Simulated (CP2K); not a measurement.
**GFN2-xTB run of AlH5SO3 (SMILES [OH][Al-]([OH])([OH])[SH2+])**

What is the energy difference between two shapes of AlH5SO3 at GFN2-xTB? 

The calculation is run with CP2K 2026.2.

3 further runs of the same task are left out: 2 that didn't finish, 1 set aside as unsound or not needed.

**1. The system as given**

AlH5SO3: 10 atoms, total charge 0, spin state singlet. SMILES: `[OH][Al-]([OH])([OH])[SH2+]`. The shape is that of a PBE0-D4/def2-TZVP optimisation. This is one conformer, not always the lowest.

Bond lengths: O1–Al2 1.710 Å, Al2–O3 1.709 Å, Al2–O4 1.712 Å, Al2–S5 2.529 Å, O1–H6 0.955 Å, O3–H7 0.955 Å, O4–H8 0.955 Å, S5–H9 1.344 Å, S5–H10 1.344 Å. Some angles: O1–Al2–O3 119.7°, O1–Al2–O4 117.3°, O1–Al2–S5 97.0°, O3–Al2–O4 118.0°, O3–Al2–S5 96.5°, O4–Al2–S5 98.7°, Al2–O1–H6 121.0°, Al2–O3–H7 120.8°, Al2–O4–H8 120.4°, Al2–S5–H9 95.1°.

**2. Energy and forces at GFN2-xTB**

Contents of molecule.xyz:

```xyz
10

O     -1.809600    -0.372400    -0.491500
Al    -0.258200    -0.465500     0.221000
O     -0.101700    -0.405000     1.921700
O      0.972000    -1.252000    -0.673100
S      0.425500     1.929400    -0.216200
H     -2.595400    -0.309500     0.048000
H      0.548100    -0.940500     2.372700
H      0.756500    -1.740800    -1.465200
H      1.746600     1.688300    -0.159400
H      0.399300     1.816800    -1.554900
```

Contents of run.inp:

```
&GLOBAL
  PROJECT_NAME run
  RUN_TYPE ENERGY_FORCE
  PRINT_LEVEL MEDIUM
&END GLOBAL
&FORCE_EVAL
  METHOD Quickstep
  &DFT
    ! Quickstep
    &QS
      METHOD XTB
      EPS_DEFAULT 1.0E-10
      &XTB
        GFN_TYPE TBLITE
        &TBLITE
          METHOD GFN2
        &END TBLITE
        CHECK_ATOMIC_CHARGES F
      &END XTB
    &END QS
    ! isolated system
    &POISSON
      PERIODIC NONE
      POISSON_SOLVER ANALYTIC
    &END POISSON
    ! self-consistent field
    &SCF
      SCF_GUESS ATOMIC
      EPS_SCF 1.0E-06
      MAX_SCF 150
      ADDED_MOS 8
      &DIAGONALIZATION
        ALGORITHM STANDARD
      &END DIAGONALIZATION
      &MIXING
        METHOD DIRECT_P_MIXING
        ALPHA 0.4
      &END MIXING
    &END SCF
    &PRINT
      &MOMENTS
        PERIODIC F
        REFERENCE COM
        MAX_MOMENT 1
      &END MOMENTS
      &MO ON
        ENERGIES T
        OCCUPATION_NUMBERS T
        NDIGITS 6
        &EACH
          QS_SCF 0
        &END EACH
        ADD_LAST NUMERIC
      &END MO
      &HIRSHFELD OFF
      &END HIRSHFELD
    &END PRINT
  &END DFT
  &SUBSYS
    ! box in angstrom
    &CELL
      ABC 12.3 11.7 11.9
      PERIODIC NONE
    &END CELL
    &TOPOLOGY
      COORD_FILE_NAME molecule.xyz
      COORD_FILE_FORMAT XYZ
      &CENTER_COORDINATES
      &END CENTER_COORDINATES
    &END TOPOLOGY
  &END SUBSYS
  ! extra output
  &PRINT
    &FORCES ON
    &END FORCES
  &END PRINT
&END FORCE_EVAL
```

On the command line:

```
$ OMP_NUM_THREADS=1 cp2k.psmp -i run.inp > run.out 2>&1
```

The log of the run:

```text
CP2K| version string:                                       CP2K version 2026.2
 CP2K| Input file name                                                   run.inp

 GLOBAL| Basis set file name                                           BASIS_SET
 GLOBAL| Potential file name                                           POTENTIAL
 GLOBAL| Coordinate file name                                       molecule.xyz
 GLOBAL| Method name                                                        CP2K
 GLOBAL| Project name                                                        run
 GLOBAL| Run type                                                   ENERGY_FORCE
 GLOBAL| FFT library                                                       FFTW3
 GLOBAL| Diagonalization library                                       ScaLAPACK
 GLOBAL| Global print level                                               MEDIUM
 GLOBAL| Total number of message passing processes                             1
 GLOBAL| Number of threads for this process                                    1
 GLOBAL| CPU model name                                                  UNKNOWN

 CELL| Volume [angstrom^3]:                                          1712.529000
 CELL| Vector a [angstrom]:      12.300     0.000     0.000   |a| =    12.300000
 CELL| Vector b [angstrom]:       0.000    11.700     0.000   |b| =    11.700000
 CELL| Vector c [angstrom]:       0.000     0.000    11.900   |c| =    11.900000
 CELL| Angle (b,c), alpha [degree]:                                    90.000000
 CELL| Angle (a,c), beta  [degree]:                                    90.000000
 CELL| Angle (a,b), gamma [degree]:                                    90.000000
 CELL| Numerically orthorhombic:                                             YES
 CELL| Periodicity                                                          NONE

 GENERATE|  Preliminary Number of Bonds generated:                             0
 GENERATE|  Achieved consistency in connectivity generation.

                  #####   #####        #     #   #     #       #
                 #     # #     #      #    ##### #     #   # #####  ####
                 #     # #           #       #   ###   #       #   #    #
                 #     #  #####     #        #   #  #  #   #   #   ######
                 #   # #       #   #         #   #   # #   #   #   #
                 #    #  #     #  #          #   #  #  # # #   #    #   #
                  #### #  #####  #           #   ###   ##  #   #     ###

                                   GFN2-xTB
                                 Version 0.0

 xTB| Parameter file                                             xTB1_parameters
 xTB| Basis expansion STO-NG                                                   6
 xTB| Basis expansion STO-NG for Hydrogen                                      4
 xTB| Repulsive pair potential accuracy                               0.1000E-09
 xTB| Repulsive enhancement factor                                      0.000000
 xTB| Halogen interaction potential                                            T
 xTB| Halogen interaction potential cutoff radius                         20.000
 xTB| Nonbonded interactions                                                   F
 xTB| vdW potential type:                                              DFTD3(BJ)
 xTB| D3 Dispersion: Parameter                                         dftd3.dat
 xTB| Huckel constants ks kp kd                        1.850     2.250     2.000
 xTB| Huckel constants ksp k2sh                                  2.080     2.850
 xTB| Mataga-Nishimoto exponent                                            2.000
 xTB| Repulsion potential exponent                                         1.500
 xTB| Coordination number scaling kcn(s) kcn(p) kc     0.006    -0.003    -0.005
 xTB| Electronegativity scaling                                           -0.007
 xTB| Halogen potential scaling kxr kx2                          1.300     0.440
 xTB| SCC mixer:                                                       AUTO
 xTB| tblite accuracy:                                                 1.000E+00
 xTB| tblite SCC mixer damping:                                            0.400
 xTB| tblite SCC mixer iterations:                                           250
 xTB| tblite SCC mixer memory:                                               250
 xTB| tblite SCC mixer solver:                                         GVD
 xTB| tblite SCC mixer omega0:                                         1.000E-02
 xTB| tblite SCC mixer min weight:                                     1.000E+00
 xTB| tblite SCC mixer max weight:                                     1.000E+05
 xTB| tblite SCC mixer weight factor:                                  1.000E-02

 ATOMIC KIND INFORMATION

  1. Atomic kind: O                                     Number of atoms:       3

     Orbital Basis Set                                                 O _STO-4G

       Number of orbital shell sets:                                           2
       Number of orbital shells:                                               2
       Number of primitive Cartesian functions:                                8
       Number of Cartesian basis functions:                                    4
       Number of spherical basis functions:                                    4
       Norm type:                                                              3

     AE Potential information for                                         Oxygen
       Gaussian exponent of the core charge distribution:               3.753049
       Electronic configuration (s p d ...):                       2   4   0   0

[... 100 lines left out ...]
 PW_GRID| Grid span                                                    FULLSPACE

 POISSON| Solver                                                        ANALYTIC
 POISSON| Periodicity                                                       NONE

 Extrapolation method: initial_guess

 Number of electrons:                                                         32
 Number of occupied orbitals:                                                 16
 Number of molecular orbitals:                                                35

 Number of orbital functions:                                                 35
 Number of independent orbital functions:                                     35

 SCF WAVEFUNCTION OPTIMIZATION

  Step     Update method      Time    Convergence         Total energy    Change
  ------------------------------------------------------------------------------
     1 TBLite/Diag 0.40E+00    0.0     1.70520124       -17.9095008686 -1.79E+01
     2 TBLite/Diag 0.40E+00    0.0     1.54685182       -19.0874324106 -1.18E+00
     3 TBLite/Diag 0.40E+00    0.0     0.28950411       -19.2388126587 -1.51E-01
     4 TBLite/Diag 0.40E+00    0.0     0.02255824       -19.2429971034 -4.18E-03
     5 TBLite/Diag 0.40E+00    0.0     0.00775694       -19.2430102720 -1.32E-05
     6 TBLite/Diag 0.40E+00    0.0     0.02817268       -19.2431391464 -1.29E-04
     7 TBLite/Diag 0.40E+00    0.0     0.00756833       -19.2432778666 -1.39E-04
     8 TBLite/Diag 0.40E+00    0.0     0.00053532       -19.2432796698 -1.80E-06
     9 TBLite/Diag 0.40E+00    0.0     0.00028108       -19.2432796401  2.97E-08
    10 TBLite/Diag 0.40E+00    0.0     0.00024709       -19.2432796940 -5.39E-08
    11 TBLite/Diag 0.40E+00    0.0     0.00004968       -19.2432796984 -4.38E-09
    12 TBLite/Diag 0.40E+00    0.0     0.00000467       -19.2432796984  1.82E-12
    13 TBLite/Diag 0.40E+00    0.0     0.00000398       -19.2432796984 -5.12E-11
    14 TBLite/Diag 0.40E+00    0.0     0.00000492       -19.2432796984  6.81E-12
    15 TBLite/Diag 0.40E+00    0.0     0.00000281       -19.2432796984 -1.03E-11
    16 TBLite/Diag 0.40E+00    0.0     0.00000010       -19.2432796984 -3.55E-15

  *** SCF run converged in    16 steps ***

  Core Hamiltonian energy:                                    -19.48462831781821
  Repulsive potential energy:                                   0.10289504368461
  Electrostatic energy:                                         0.14373401261867
  Self-consistent dispersion energy:                           -0.00529365104056
  Non-self consistent dispersion energy:                        0.00001321413703
  Correction for halogen bonding:                               0.00000000000000
  Electronic entropic energy:                                  -0.00000000000000
  Fermi energy:                                                -0.25638022776544

  Total energy:                                               -19.24327969841846
  Total energy (extrapolated to T->0):                        -19.24327969841846

 MULLIKEN POPULATION ANALYSIS

  # Atom   Element   Kind        Atomic population                    Net charge
       1     O          1                 6.522536                     -0.522536
       3     O          1                 6.519841                     -0.519841
       4     O          1                 6.530089                     -0.530089
[... 6 lines of this table left out ...]
      10     H          4                 0.816606                      0.183394
 # Total charge                          32.000000                     -0.000000

 TB_DIPOLE| Dipole type                                             non-periodic
 TB_DIPOLE| Ref. Point [Bohr]      12.29754668      11.16930782      10.64614622
 TB_DIPOLE| Moment [a.u.]           0.61740695       0.73466762      -0.54930795
 TB_DIPOLE| Moment [Debye]          1.56929179       1.86733865      -1.39620142
 TB_DIPOLE| Derivative [a.u.]       0.00000000       0.00000000       0.00000000

 MO| EIGENVALUES AND OCCUPATION NUMBERS
 MO|
 MO|  Index      Eigenvalue [a.u.]        Eigenvalue [eV]             Occupation
 MO|      1              -0.750685             -20.427169               2.000000
 MO|      2              -0.654779             -17.817441               2.000000
 MO|      3              -0.643801             -17.518712               2.000000
[... 31 lines of this table left out ...]
 MO|     35               0.914135              24.874873               0.000000
 MO| Sum:                                                              32.000000
 MO| E(Fermi):           -0.256380 a.u.         -6.976461 eV
 MO| Band gap:            0.190722 a.u.          5.189804 eV

 ENERGY| Total FORCE_EVAL ( QS ) energy [hartree]            -19.243279698418462

 FORCES| Atomic forces [hartree/bohr]
 FORCES|   Atom     x               y               z               |f|
 FORCES|      1  6.30797664E-03  1.09415224E-03  1.23513026E-02   1.39119522E-02
 FORCES|      2 -3.90037590E-03 -9.16786711E-03  2.82996275E-03   1.03571912E-02
 FORCES|      3  6.53512185E-03 -5.73684075E-03 -1.19316383E-02   1.47642525E-02
[... 7 lines of this table left out ...]
 FORCES| Sum    -5.65818009E-17  3.77302356E-17  6.76542156E-17
 FORCES| Total atomic force                                       9.59279091E-17

 MEMORY| Estimated peak process memory [MiB]                                 140

 -------------------------------------------------------------------------------
 ----                             MULTIGRID INFO                            ----
 -------------------------------------------------------------------------------
 total grid count     :          1122              cutoff [a.u.]            1.00

 -------------------------------------------------------------------------------
 -                                                                             -
 -                                T I M I N G                                  -
 -                                                                             -
 -------------------------------------------------------------------------------
 SUBROUTINE                       CALLS  ASD         SELF TIME        TOTAL TIME
                                MAXIMUM       AVERAGE  MAXIMUM  AVERAGE  MAXIMUM
 CP2K                                 1  1.0    0.004    0.004    0.068    0.068
 qs_forces                            1  2.0    0.000    0.000    0.057    0.057
 qs_energies                          1  3.0    0.000    0.000    0.052    0.052
 scf_env_do_scf                       1  4.0    0.000    0.000    0.046    0.046
 scf_env_do_scf_inner_loop           16  5.0    0.006    0.006    0.045    0.045
 qs_scf_new_mos                      16  6.0    0.000    0.000    0.029    0.029
 cp_dbcsr_plus_fm_fm_t               18  7.9    0.000    0.000    0.016    0.016
 calculate_dm_sparse                 17  7.0    0.000    0.000    0.015    0.015
 dbcsr_multiply_generic              18  8.9    0.001    0.001    0.012    0.012
 rebuild_ks_matrix                   17  6.8    0.000    0.000    0.010    0.010
 build_tblite_ks_matrix              17  7.8    0.009    0.009    0.010    0.010
 qs_ks_update_qs_env                 16  6.0    0.000    0.000    0.008    0.008
 copy_dbcsr_to_fm                    33  7.4    0.000    0.000    0.006    0.006
 eigensolver                         17  7.0    0.001    0.001    0.006    0.006
 make_m2s                            36  9.9    0.000    0.000    0.006    0.006
 -------------------------------------------------------------------------------

 -------------------------------------------------------------------------------
```

Wall time 0.44 s (1 thread of Arm Neoverse N1, shared host); peak memory 0.14 GiB.

(Part 1 of 2 ends here.)
